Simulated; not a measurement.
# TiBr2: the cost of one run

Method: DFT PBE+D3(BJ), scalar-relativistic, plane waves, PAW.

### 1 Starting point

The structure is trigonal, space group P-3m1 (No. 164). Conventional cell: a = 3.798 Å, b = 3.798 Å, c = 20.221 Å, α = 90.00°, β = 90.00°, γ = 120.00°. Around Ti (site symmetry -3m) lie 6 Br at 2.72 Å. Br (site symmetry 3m) has 3 Ti at 2.72 Å as nearest neighbours.

As a file:

```cif
data_structure
_symmetry_space_group_name_H-M 'P 1'
_symmetry_Int_Tables_number 1
_cell_length_a 3.7982
_cell_length_b 3.7982
_cell_length_c 20.2214
_cell_angle_alpha 90.000
_cell_angle_beta 90.000
_cell_angle_gamma 120.000
_cell_volume 252.63
loop_
_atom_site_label
_atom_site_type_symbol
_atom_site_fract_x
_atom_site_fract_y
_atom_site_fract_z
_atom_site_occupancy
Ti1 Ti 0.00000 0.00000 0.50000 1
Br1 Br 0.33333 0.66667 0.57965 1
Br2 Br 0.66667 0.33333 0.42035 1
```

Free-standing sheet.

### 2 Relaxing the sheet and its cell in the plane

Contents of input.yaml:

```yaml
crystal:
  lattice:
    - [3.7981536, 0.0, 0.0]
    - [-1.8990768, 3.28929751, 0.0]
    - [0.0, 0.0, 20.2214460586]
  atoms:
    - { symbol: Ti, position: [0.0, 0.0, 0.5], spin: 1.0 }
    - { symbol: Br, position: [0.33333333, 0.66666667, 0.5796541961] }
    - { symbol: Br, position: [0.66666667, 0.33333333, 0.4203458039] }
basis:
  ecutwfc: 420.0
  fft_grid_basis: typed
kpoints:
  mp_grid: { grid: [12, 12, 1] }
hamiltonian:
  xc: pbe
  dispersion: d3bj
  pseudopotentials: { kind: paw }
scf:
  occupations: { method: gaussian, width: 0.05 }
output:
  forces: true
  eigenvalues: true
  populations: true
  stress: true
efield:
  axis: 3
  dipole_correction: true
  ramp_width: 0.04
magnetization:
  spin_polarized: true
relax:
  adjacent_minimum: "off"
  f_tol: 0.02
  max_steps: 60
  cell: { fix: [c, alpha, beta], stress_tol: 0.05 }
```

Run with:

```bash
dft run input.yaml --threads 1 --pin off --max-ram 2211MiB --backend cpu --events-out ev --progress --plain --runs-dir out
```

Q: Estimate wall time and peak memory on 1 thread of Arm Neoverse V1, shared host.

About 2.1 min, with a peak of 0.54 GiB.
